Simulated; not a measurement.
# Ti: one candidate structure

Aim: relax Ti from this start, trigonal selenium type (P3_121, No. 152), and see where it ends.

Method: DFT PBE, scalar-relativistic, plane waves, PAW.

## 1. Starting point

It takes space group P3_121 (No. 152, trigonal). The conventional cell has a = 3.756 Å, b = 3.756 Å, c = 4.262 Å, α = 90.00°, β = 90.00°, γ = 120.00°. Around Ti (site symmetry 2) lie 2 Ti at 2.04 Å.

Coordinates:

```cif
data_structure
_symmetry_space_group_name_H-M 'P 1'
_symmetry_Int_Tables_number 1
_cell_length_a 3.7565
_cell_length_b 3.7565
_cell_length_c 4.2619
_cell_angle_alpha 90.000
_cell_angle_beta 90.000
_cell_angle_gamma 120.000
_cell_volume 52.08
loop_
_atom_site_label
_atom_site_type_symbol
_atom_site_fract_x
_atom_site_fract_y
_atom_site_fract_z
_atom_site_occupancy
Ti1 Ti 0.22540 0.00000 0.33333 1
Ti2 Ti 0.00000 0.22540 0.66667 1
Ti3 Ti 0.77460 0.77460 0.00000 1
```

## 2. Probe: one point at the start

Contents of input.yaml:

```yaml
crystal:
  lattice:
    - [3.7564926717, 0.0, 0.0]
    - [-1.8782463359, 3.2532180829, 0.0]
    - [0.0, 0.0, 4.2618666842]
  atoms:
    - { symbol: Ti, position: [0.2254, 0.0, 0.3333333333] }
    - { symbol: Ti, position: [0.0, 0.2254, 0.6666666667] }
    - { symbol: Ti, position: [0.7746, 0.7746, 0.0] }
basis:
  ecutwfc: 420
kpoints:
  mp_grid: { grid: [6, 6, 4] }
hamiltonian:
  xc: pbe
scf:
  occupations: { method: gaussian, width: 0.1 }
  lower_state_search: "off"
output:
  forces: true
  stress: true
  eigenvalues: true
```

The program printed, shortened:

```text
[...]
SCF converged after 6 iterations
Free energy (F): -7494.602121 eV
[...]
E sigma→0 (E₀):  -7494.594990 eV
Entropy (-TS):   -0.014263 eV (-4.754 meV/atom)
Fermi energy:    13.022458 eV
[...]
--- Forces (eV/Å), atoms counted from 1 ---
  atom   1  Ti     2.46846820     0.00000000     0.00000000
  atom   2  Ti    -1.23423410     2.13775617     0.00000000
  atom   3  Ti    -1.23423410    -2.13775617     0.00000000
[...]
--- Stress (GPa, compression-positive) ---
        6.759928       0.000000      -0.000000
        0.000000       6.759928       0.000000
       -0.000000       0.000000       5.666762
  P = ⅓ Tr σ = 6.3955 GPa (63.955 kbar)
--- Band table (eV; the first three rows and the last of 24) ---
  k-point 0: bands = ["-43.7999", "-42.7290", "-42.7290", "-20.9176", "-20.9176", "-20.3900", "-19.4950", "-19.4950", "-19.2948", "-18.2704", "-18.2704", "-17.8710", "7.5821", "10.6837", "10.6837", "11.7349", "11.8550", "11.8550", "13.3423", "14.1976", "14.1976", "15.3155"]
[...]
```

Wall time 2.4 s (1 thread of an x86-64 CPU, shared host); peak memory 0.46 GiB.

From the probe: pressure 6.4 GPa, largest force 2.47 eV/Å, gap on this mesh none (metal). Stress or forces are large, so a loose relaxation on a coarse mesh comes first.

## 3. Rough relaxation on the coarse mesh

Edit input.yaml of step 2 so:

```diff
@@ -22 +22,6 @@
   eigenvalues: true
+relax:
+  adjacent_minimum: "off"
+  f_tol: 0.04
+  max_steps: 70
+  cell: { stress_tol: 0.4 }
```

The program printed:

```text
Warning: RAYON_NUM_THREADS=1 ignored (pool sized by the plan → 1); use --threads N
Engine: dft, x86_64-unknown-linux-gnu
Pseudopotentials: kind: paw
Pseudopotential: Ti, paw, valence charge 12, recommended cutoff 420 eV (normal), Ti.paw
Functional definition: PBE
  parameter kappa = 0.804
  parameter beta = 0.06672455060314922
  exchange = pbe_x(kappa = kappa, mu = beta*pi^2/3)
  correlation = pbe_c(beta = beta)
Crystal: 3 atoms, lattice volume = 52.083 Å³
Basis set: ecut = 420 eV, 1023 PW (Γ), exchange–correlation on 54×54×60 points (8 copies of the dense FFT grid, shifted against one another)
Bands: 22, of which v1, the nominal top of the filled ones, is band 18 counted from 1 (17 counted from 0)
Symmetry: 6 space group operations
Space group: P3121 (ITA 152), of the structure as read, at distance tolerance 3.7e-5 Å
k-points: 24 of 144 (time reversal used)
Non-local potential: Ti, projectors of the file, l = 0: 3, l = 1: 2, l = 2: 3, l = 3: 1
PAW form: soft (Blöchl's): semilocal exchange-correlation on the pseudo side does not see the compensation charge
PAW one-centre angular grid: Ti, 590 points (default); XC on 64 Gauss nodes
Initial density: superposition of atomic densities (neutral atoms: chi_scale 0, normalization atom), corrected by the library's trained network
Initial wavefunctions: pseudopotential atomic-orbital guess
Functional: x = pbe(κ = 0.804, μ = 0.2195149727645171), c = pbe(β = 0.06672455060314922)
SCF iter   1: F=—  HF=-7494.612987 eV  |F-HF|=—  |Δ(HF+E_count)|=         —  Δρ=1.84e-2  dr2=7.74e-2  ethr=1.77e-3  ⟨swp⟩=3.6  Hψ=1892  notcnv=0
preconditioner: auto → Kerker (q_TF=auto, 2.565 Å⁻¹)  [metal: Δε(μ)=0.104 eV  Ē_g=2.774 eV  σ=0.100 eV  W_gap=0.43  n_scr=20 (ndim 8)  ℏωp=17.8 eV  f_vac=0.000  D(μ)=2.78/eV (n_scr^D=22)]
SCF iter   2: F=—  HF=-7494.602731 eV  |F-HF|=—  |Δ(HF+E_count)|=   1.03e-2  Δρ=9.72e-3  dr2=2.09e-2  ethr=2.15e-4  ⟨swp⟩=2.0  Hψ=802  notcnv=0
SCF iter   3: F=—  HF=-7494.601911 eV  |F-HF|=—  |Δ(HF+E_count)|=   8.20e-4  Δρ=1.48e-3  dr2=6.79e-4  ethr=5.82e-5  ⟨swp⟩=2.0  Hψ=657  notcnv=0
SCF iter   4: F=—  HF=-7494.602156 eV  |F-HF|=—  |Δ(HF+E_count)|=   2.45e-4  Δρ=3.00e-4  dr2=3.17e-5  ethr=1.89e-6  ⟨swp⟩=2.1  Hψ=893  notcnv=0
SCF iter   5: F=—  HF=-7494.602121 eV  |F-HF|=—  |Δ(HF+E_count)|=   3.52e-5  Δρ=6.17e-5  dr2=1.20e-6  ethr=8.81e-8  ⟨swp⟩=2.0  Hψ=670  notcnv=0
SCF iter   6: F=-7494.602121 eV  HF=-7494.602121 eV  |F-HF|=2.49e-8  |Δ(HF+E_count)|=   2.99e-7  Δρ=1.47e-5  dr2=6.13e-8  ethr=2.78e-10  ⟨swp⟩=5.5  Hψ=2326  notcnv=0
SCF 1 converged in 6 iterations: F = -7494.602121 eV  dr2 = 6.13e-8
relax step   1: F+E_penalty+E_count = -7494.60212140 eV  Δ(F+E_penalty+E_count) = +0.000e0 eV  max|allowed force component| = 2.468e0 eV/Å  Δτ_max = 0.0000 Å  P = +6.396 GPa  Ω = 52.083 Å³  (6 SCF iters, dr2 threshold 1.00e-7 eV, accepted)
Crystal: 3 atoms, lattice volume = 49.447 Å³
Basis set: ecut = 420 eV, 973 PW (Γ), exchange–correlation on 54×54×60 points (8 copies of the dense FFT grid, shifted against one another)
Initial density: handed on by an earlier stage of this run
Initial wavefunctions: those handed on with the density
iter 1 solved again at ethr=9.18e-4 eV; its pass at ethr=3.10e-3 eV (dr2=3.30e-1 eV) is discarded
SCF iter   1: F=—  HF=-7495.281362 eV  |F-HF|=—  |Δ(HF+E_count)|=         —  Δρ=2.48e-2  dr2=3.27e-1  ethr=9.18e-4  ⟨swp⟩=1.0  Hψ=3357  notcnv=0
preconditioner: auto → Kerker (q_TF=auto, 2.588 Å⁻¹)  [metal: Δε(μ)=0.005 eV  Ē_g=2.716 eV  σ=0.100 eV  W_gap=0.03  n_scr=20 (ndim 8)  ℏωp=18.3 eV  f_vac=0.000  D(μ)=6.84/eV (n_scr^D=96)]
SCF iter   2: F=—  HF=-7495.211674 eV  |F-HF|=—  |Δ(HF+E_count)|=   6.97e-2  Δρ=1.18e-2  dr2=8.04e-2  ethr=9.10e-4  ⟨swp⟩=2.6  Hψ=726  notcnv=0
SCF iter   3: F=—  HF=-7495.191242 eV  |F-HF|=—  |Δ(HF+E_count)|=   2.04e-2  Δρ=2.15e-3  dr2=2.42e-3  ethr=2.23e-4  ⟨swp⟩=2.0  Hψ=760  notcnv=0
SCF iter   4: F=—  HF=-7495.190956 eV  |F-HF|=—  |Δ(HF+E_count)|=   2.86e-4  Δρ=4.53e-4  dr2=7.08e-5  ethr=6.71e-6  ⟨swp⟩=2.0  Hψ=707  notcnv=0
SCF iter   5: F=—  HF=-7495.190943 eV  |F-HF|=—  |Δ(HF+E_count)|=   1.31e-5  Δρ=9.55e-5  dr2=2.51e-6  ethr=1.97e-7  ⟨swp⟩=2.6  Hψ=898  notcnv=0
SCF iter   6: F=-7495.190944 eV  HF=-7495.190944 eV  |F-HF|=3.03e-8  |Δ(HF+E_count)|=   4.92e-7  Δρ=2.37e-5  dr2=1.84e-7  ethr=8.33e-10  ⟨swp⟩=6.3  Hψ=2667  notcnv=0
SCF 2 converged in 6 iterations: F = -7495.190944 eV  dr2 = 1.84e-7
relax step   2: F+E_penalty+E_count = -7495.19094356 eV  Δ(F+E_penalty+E_count) = -5.888e-1 eV  max|allowed force component| = 2.329e0 eV/Å  Δτ_max = 0.1068 Å  P = +9.882 GPa  Ω = 49.447 Å³  energy of the carried Pulay correction = +8.605e-4 eV  (6 SCF iters, dr2 threshold 3.00e-7 eV, accepted)
Crystal: 3 atoms, lattice volume = 49.019 Å³
Basis set: ecut = 420 eV, 937 PW (Γ), exchange–correlation on 54×54×60 points (8 copies of the dense FFT grid, shifted against one another)
iter 1 solved again at ethr=2.85e-3 eV; its pass at ethr=3.10e-3 eV (dr2=1.03e0 eV) is discarded
SCF iter   1: F=—  HF=-7496.910719 eV  |F-HF|=—  |Δ(HF+E_count)|=         —  Δρ=4.14e-2  dr2=1.03e0  ethr=2.85e-3  ⟨swp⟩=1.0  Hψ=3602  notcnv=0
preconditioner: auto → Kerker (q_TF=auto, 2.591 Å⁻¹)  [metal: Δε(μ)=0.019 eV  Ē_g=2.667 eV  σ=0.100 eV  W_gap=0.11  n_scr=20 (ndim 8)  ℏωp=18.4 eV  f_vac=0.000  D(μ)=7.10/eV (n_scr^D=108)]
SCF iter   2: F=—  HF=-7496.705104 eV  |F-HF|=—  |Δ(HF+E_count)|=   2.06e-1  Δρ=2.07e-2  dr2=2.91e-1  ethr=2.85e-3  ⟨swp⟩=2.1  Hψ=614  notcnv=0
SCF iter   3: F=—  HF=-7496.632997 eV  |F-HF|=—  |Δ(HF+E_count)|=   7.21e-2  Δρ=3.60e-3  dr2=6.64e-3  ethr=8.10e-4  ⟨swp⟩=2.0  Hψ=767  notcnv=0
SCF iter   4: F=—  HF=-7496.632165 eV  |F-HF|=—  |Δ(HF+E_count)|=   8.32e-4  Δρ=7.98e-4  dr2=2.32e-4  ethr=1.85e-5  ⟨swp⟩=2.0  Hψ=824  notcnv=0
SCF iter   5: F=—  HF=-7496.632187 eV  |F-HF|=—  |Δ(HF+E_count)|=   2.11e-5  Δρ=1.84e-4  dr2=1.04e-5  ethr=6.45e-7  ⟨swp⟩=2.8  Hψ=891  notcnv=0
SCF iter   6: F=—  HF=-7496.632187 eV  |F-HF|=—  |Δ(HF+E_count)|=   5.76e-7  Δρ=4.70e-5  dr2=6.60e-7  ethr=2.90e-8  ⟨swp⟩=2.8  Hψ=983  notcnv=0
SCF iter   7: F=-7496.632187 eV  HF=-7496.632187 eV  |F-HF|=2.24e-9  |Δ(HF+E_count)|=   1.75e-7  Δρ=7.69e-6  dr2=1.97e-8  ethr=8.33e-10  ⟨swp⟩=5.7  Hψ=2606  notcnv=0
SCF 3 converged in 7 iterations: F = -7496.632187 eV  dr2 = 1.97e-8
relax step   3: F+E_penalty+E_count = -7496.63218730 eV  Δ(F+E_penalty+E_count) = -1.441e0 eV  max|allowed force component| = 1.194e0 eV/Å  Δτ_max = 0.1907 Å  P = +10.133 GPa  Ω = 49.019 Å³  energy of the carried Pulay correction = +1.005e-3 eV  (7 SCF iters, dr2 threshold 3.00e-7 eV, accepted)
[... from here on, the SCF cycles and remarks between the steps are left out ...]
relax step   4: F+E_penalty+E_count = -7497.40231561 eV  Δ(F+E_penalty+E_count) = -7.701e-1 eV  max|allowed force component| = 2.056e-1 eV/Å  Δτ_max = 0.1268 Å  P = +4.756 GPa  Ω = 50.369 Å³  energy of the carried Pulay correction = +5.546e-4 eV  (6 SCF iters, dr2 threshold 3.00e-7 eV, accepted)
relax step   5: F+E_penalty+E_count = -7497.80310506 eV  Δ(F+E_penalty+E_count) = -4.008e-1 eV  max|allowed force component| = 2.643e-1 eV/Å  Δτ_max = 0.0134 Å  P = +3.042 GPa  Ω = 50.471 Å³  energy of the carried Pulay correction = +5.211e-4 eV  (6 SCF iters, dr2 threshold 3.00e-7 eV, accepted)
relax step   6: F+E_penalty+E_count = -7498.18957135 eV  Δ(F+E_penalty+E_count) = -3.865e-1 eV  max|allowed force component| = 2.764e-1 eV/Å  Δτ_max = 0.0018 Å  P = +2.237 GPa  Ω = 50.375 Å³  energy of the carried Pulay correction = +5.526e-4 eV  (6 SCF iters, dr2 threshold 3.00e-7 eV, accepted)
relax step   7: F+E_penalty+E_count = -7498.46617581 eV  Δ(F+E_penalty+E_count) = -2.766e-1 eV  max|allowed force component| = 1.243e-1 eV/Å  Δτ_max = 0.0157 Å  P = +3.071 GPa  Ω = 49.569 Å³  energy of the carried Pulay correction = +8.199e-4 eV  (6 SCF iters, dr2 threshold 3.00e-7 eV, accepted)
relax step   8: F+E_penalty+E_count = -7498.58150954 eV  Δ(F+E_penalty+E_count) = -1.153e-1 eV  max|allowed force component| = 4.548e-2 eV/Å  Δτ_max = 0.0250 Å  P = +0.618 GPa  Ω = 49.737 Å³  energy of the carried Pulay correction = +7.636e-4 eV  (6 SCF iters, dr2 threshold 3.00e-7 eV, accepted)
relax step   9: F+E_penalty+E_count = -7498.58229199 eV  Δ(F+E_penalty+E_count) = -7.825e-4 eV  max|allowed force component| = 5.581e-2 eV/Å  Δτ_max = 0.0010 Å  P = -0.917 GPa  Ω = 50.417 Å³  energy of the carried Pulay correction = +5.387e-4 eV  (6 SCF iters, dr2 threshold 3.00e-7 eV, accepted)
relax step  10: F+E_penalty+E_count = -7498.58465071 eV  Δ(F+E_penalty+E_count) = -2.359e-3 eV  max|allowed force component| = 8.019e-3 eV/Å  Δτ_max = 0.0096 Å  P = +0.381 GPa  Ω = 49.930 Å³  energy of the carried Pulay correction = +6.994e-4 eV  (6 SCF iters, dr2 threshold 3.00e-7 eV, accepted)
relax step  11: F+E_penalty+E_count = -7498.58480222 eV  Δ(F+E_penalty+E_count) = -1.515e-4 eV  max|allowed force component| = 4.468e-4 eV/Å  Δτ_max = 0.0016 Å  P = -0.014 GPa  Ω = 50.055 Å³  energy of the carried Pulay correction = +6.582e-4 eV  (6 SCF iters, dr2 threshold 3.00e-7 eV, accepted)
relax step  12: F+E_penalty+E_count = -7498.71423873 eV  Δ(F+E_penalty+E_count) = -1.294e-1 eV  max|allowed force component| = 4.442e-4 eV/Å  Δτ_max = 0.0000 Å  P = +3.941 GPa  Ω = 50.055 Å³  stress off target by 5.77e0 GPa  SCF on the basis re-selected at this cell (its energy is not comparable with the rows above)  (7 SCF iters)
relax step  13: F+E_penalty+E_count = -7498.76258956 eV  Δ(F+E_penalty+E_count) = -4.835e-2 eV  max|allowed force component| = 2.658e-4 eV/Å  Δτ_max = 0.0002 Å  P = +1.112 GPa  Ω = 51.314 Å³  energy of the carried Pulay correction = -1.404e-4 eV  (6 SCF iters, dr2 threshold 3.00e-7 eV, accepted)
relax step  14: F+E_penalty+E_count = -7498.76783302 eV  Δ(F+E_penalty+E_count) = -5.243e-3 eV  max|allowed force component| = 4.911e-5 eV/Å  Δτ_max = 0.0000 Å  P = -0.107 GPa  Ω = 51.896 Å³  energy of the carried Pulay correction = -2.042e-4 eV  (6 SCF iters, dr2 threshold 3.00e-7 eV, accepted)
iter 1 solved again at ethr=8.37e-9 eV; its pass at ethr=3.10e-3 eV (dr2=3.01e-6 eV) is discarded
SCF iter   1: F=—  HF=-7498.767912 eV  |F-HF|=—  |Δ(HF+E_count)|=         —  Δρ=3.29e-4  dr2=1.25e-6  ethr=8.37e-9  ⟨swp⟩=2.8  Hψ=3256  notcnv=0
preconditioner: auto → none  [metal: Δε(μ)=0.020 eV  Ē_g=2.369 eV  σ=0.100 eV  W_gap=0.11  n_scr=8 (ndim 8)  ℏωp=17.9 eV  f_vac=0.000  D(μ)=6.44/eV (n_scr^D=100)]
SCF iter   2: F=—  HF=-7498.768006 eV  |F-HF|=—  |Δ(HF+E_count)|=   9.45e-5  Δρ=1.65e-4  dr2=3.09e-7  ethr=3.47e-9  ⟨swp⟩=1.0  Hψ=528  notcnv=0
SCF iter   3: F=—  HF=-7498.768038 eV  |F-HF|=—  |Δ(HF+E_count)|=   3.15e-5  Δρ=2.80e-6  dr2=2.35e-9  ethr=8.58e-10  ⟨swp⟩=1.8  Hψ=565  notcnv=0
iter 4 did not close the SCF: its close was put off for the readings that it lacked (scf_convergence_deferred on its scf_iter line)
SCF iter   4: F=-7498.768038 eV  HF=-7498.768038 eV  |F-HF|=1.91e-10  |Δ(HF+E_count)|=   2.37e-9  Δρ=5.85e-7  dr2=3.44e-10  ethr=6.53e-12  ⟨swp⟩=2.2  Hψ=895  notcnv=0
iter 5 did not close the SCF: its close was put off for the readings that it lacked (scf_convergence_deferred on its scf_iter line)
SCF iter   5: F=-7498.768038 eV  HF=-7498.768038 eV  |F-HF|=1.82e-11  |Δ(HF+E_count)|=  3.91e-11  Δρ=2.41e-7  dr2=1.41e-11  ethr=1.00e-12  ⟨swp⟩=2.0  Hψ=689  notcnv=0
SCF iter   6: F=-7498.768038 eV  HF=-7498.768038 eV  |F-HF|=0.00e0  |Δ(HF+E_count)|=  2.09e-11  Δρ=5.59e-8  dr2=8.95e-13  ethr=1.00e-12  ⟨swp⟩=1.5  Hψ=1165  notcnv=0
SCF 15 converged in 6 iterations: F = -7498.768038 eV  dr2 = 8.95e-13
relax step  15: F+E_penalty+E_count = -7498.76803784 eV  Δ(F+E_penalty+E_count) = -2.048e-4 eV  max|allowed force component| = 4.134e-5 eV/Å  Δτ_max = 0.0000 Å  P = -0.101 GPa  Ω = 51.896 Å³  stress off target by 1.89e-1 GPa  SCF on the basis re-selected at this cell (its energy is not comparable with the rows above)  (6 SCF iters)
basis re-selected at this cell: Δ(F+E_penalty+E_count) = -2.048e-4 eV, ΔP = +0.006 GPa vs the last step (what re-selecting the basis moved, of the pressure what is left beyond the Pulay correction that the steps carried, after the strain that the cell walked since its last selection, with what the two solves' SCF thresholds leave and, on support functions, any second-order correction that the steps lacked; it is no measure of the basis error at this ecutwfc). This SCF's stress stands 1.89e-1 GPa from its target on what of the cell is left free (relax.cell.stress_tol is 4.00e-1 GPa) and its largest allowed force component is 4.13e-5 eV/Å (relax.f_tol is 4.00e-2 eV/Å): within both
SCF converged after 6 iterations
Free energy (F): -7498.768038 eV
Harris-Foulkes:  -7498.768038 eV  (|F-HF|=0.00e0)
Internal energy: -7498.735836 eV  (E = F + TS)
E sigma→0 (E₀):  -7498.751937 eV
Entropy (-TS):   -0.032202 eV (-10.734 meV/atom)
Fermi energy:    13.167383 eV
--- Per-component energies (eV) ---
  E_band       = -468.445240
  E_kinetic    = 817.982398
  E_local      = -2433.033895  (includes V_loc(G=0)·N_el)
  E_nonlocal   = 24.962494
  E_hartree    = 1000.400037
  E_xc         = -292.351471
  E_vxc        = -365.755598  (∫ρ·V_xc dr)
  E_paw        = -3143.217909  (= ΣΔE_a)
  E_vpaw       = -513.401132  (= ΣTr[D̂ρ^β])
  E_aug_tail   = 0.000379  (compensation charges beyond the density's cutoff)
  E_ewald      = -3473.477869
  E_smearing   = -0.032202  (= −TS)
  E_closure    = -0.000000  (closes the sum)
  Σ components = -7498.768038   (vs F -7498.768038, Δ=0.00e0)
--- Forces (eV/Å), atoms counted from 1 ---
  atom   1  Ti    -0.00004134    -0.00000000    -0.00000000
  atom   2  Ti     0.00002067    -0.00003580     0.00000000
  atom   3  Ti     0.00002067     0.00003580    -0.00000000
  max |Σ_I F_I| component: 6.78e-21 eV/Å
--- Stress (GPa, compression-positive) ---
       -0.189214      -0.000000       0.000000
       -0.000000      -0.189214       0.000000
        0.000000      -0.000000       0.076629
  P = ⅓ Tr σ = -0.1006 GPa (-1.006 kbar)
--- Band table (eV; the first three rows and the last of 24) ---
  k-point 0: bands = ["-43.3164", "-43.1728", "-43.1728", "-19.6548", "-19.6547", "-19.6547", "-19.6546", "-19.2167", "-19.2167", "-19.2008", "-19.2008", "-19.1401", "7.2516", "12.1957", "12.1957", "12.6114", "12.6115", "12.6115", "12.6116", "14.0132", "14.2367", "14.2367"]
  k-point 1: bands = ["-43.2640", "-43.1710", "-43.1243", "-19.6633", "-19.6633", "-19.5249", "-19.5249", "-19.5070", "-19.4374", "-19.4360", "-19.2294", "-19.2294", "8.6279", "11.7362", "11.7362", "12.5228", "12.5228", "12.6586", "13.6880", "13.6880", "14.4112", "15.2849"]
  k-point 2: bands = ["-43.1846", "-43.1846", "-43.0866", "-19.7443", "-19.7443", "-19.6740", "-19.6394", "-19.6394", "-19.3425", "-19.3424", "-19.3424", "-19.3423", "11.0603", "11.0603", "11.5668", "11.5668", "12.6513", "12.6515", "12.6515", "12.6516", "16.0895", "16.0896"]
  k-point 23: bands = ["-43.1520", "-43.1520", "-43.1520", "-19.8185", "-19.8185", "-19.8185", "-19.4714", "-19.4714", "-19.4713", "-19.3136", "-19.3135", "-19.3135", "11.3166", "11.3167", "11.3167", "12.9648", "12.9648", "12.9648", "13.5393", "13.5393", "13.5396", "15.1565"]
--- Relaxed structure (13 steps of the walk, 13 accepted, 2 SCFs on fresh bases) ---
  F+E_penalty+E_count = -7498.76803784 eV   max|allowed force component| = 4.134e-5 eV/Å   (the final SCF, on the basis selected at the relaxed cell)
  cell:  # Å, volume = 51.8956 Å³
    - [4.646579197289325, 3.570765091331316e-11, -9.646012798670653e-34]
    - [-2.3232895986755864, 4.024055625531006, 1.2093165239643763e-33]
    - [-1.0943724419193606e-33, 9.524245519632933e-34, 2.7754509294809138]
  atoms:
    - { symbol: Ti, position: [0.33335097529736984, -4.184341107902296e-18, 0.33333333333333326] }
    - { symbol: Ti, position: [5.551115123125783e-17, 0.3333509752973699, 0.6666666666666665] }
    - { symbol: Ti, position: [0.6666490247026299, 0.66664902470263, -6.025309524665103e-34] }
```

Run time: 54 s. Hardware: 1 thread of an x86-64 CPU, shared host; peak memory 0.48 GiB.

Relaxation path:

| step | E - E(step 1) (eV/cell) | largest force component (eV/Å) | pressure (GPa) | volume (Å³) |
| --- | --- | --- | --- | --- |
| 1 | 0.0000 | 2.4685 | 6.40 | 52.08 |
| 2 | -0.5888 | 2.3287 | 9.88 | 49.45 |
| 3 | -2.0301 | 1.1943 | 10.13 | 49.02 |
| 4 | -2.8002 | 0.2056 | 4.76 | 50.37 |
| 5 | -3.2010 | 0.2643 | 3.04 | 50.47 |
| 6 | -3.5874 | 0.2764 | 2.24 | 50.37 |
| 7 | -3.8641 | 0.1243 | 3.07 | 49.57 |
| 8 | -3.9794 | 0.0455 | 0.62 | 49.74 |
| 9 | -3.9802 | 0.0558 | -0.92 | 50.42 |
| 10 | -3.9825 | 0.0080 | 0.38 | 49.93 |
| 11 | -3.9827 | 0.0004 | -0.01 | 50.05 |
| 12 | -4.1121 | 0.0004 | 3.94 | 50.05 |
| 13 | -4.1605 | 0.0003 | 1.11 | 51.31 |
| 14 | -4.1657 | 0.0000 | -0.11 | 51.90 |
| 15 | -4.1659 | 0.0000 | -0.10 | 51.90 |

Step 1 is the start. Steps 12, 15 each repeat the geometry before them on a plane-wave basis chosen anew, so the energy can jump there without any move.

|  | before | after | change |
| --- | --- | --- | --- |
| a (Å) | 3.756 | 4.647 | +23.7 % |
| b (Å) | 3.756 | 4.647 | +23.7 % |
| c (Å) | 4.262 | 2.775 | -34.9 % |
| volume (Å³/atom) | 17.36 | 17.30 | -0.4 % |
| shortest distance (Å) | 2.042 | 2.775 | +35.9 % |
| space group (0.01 Å) | P3_121 | R-3m | changed |

(Continued in part 2 of 3.)
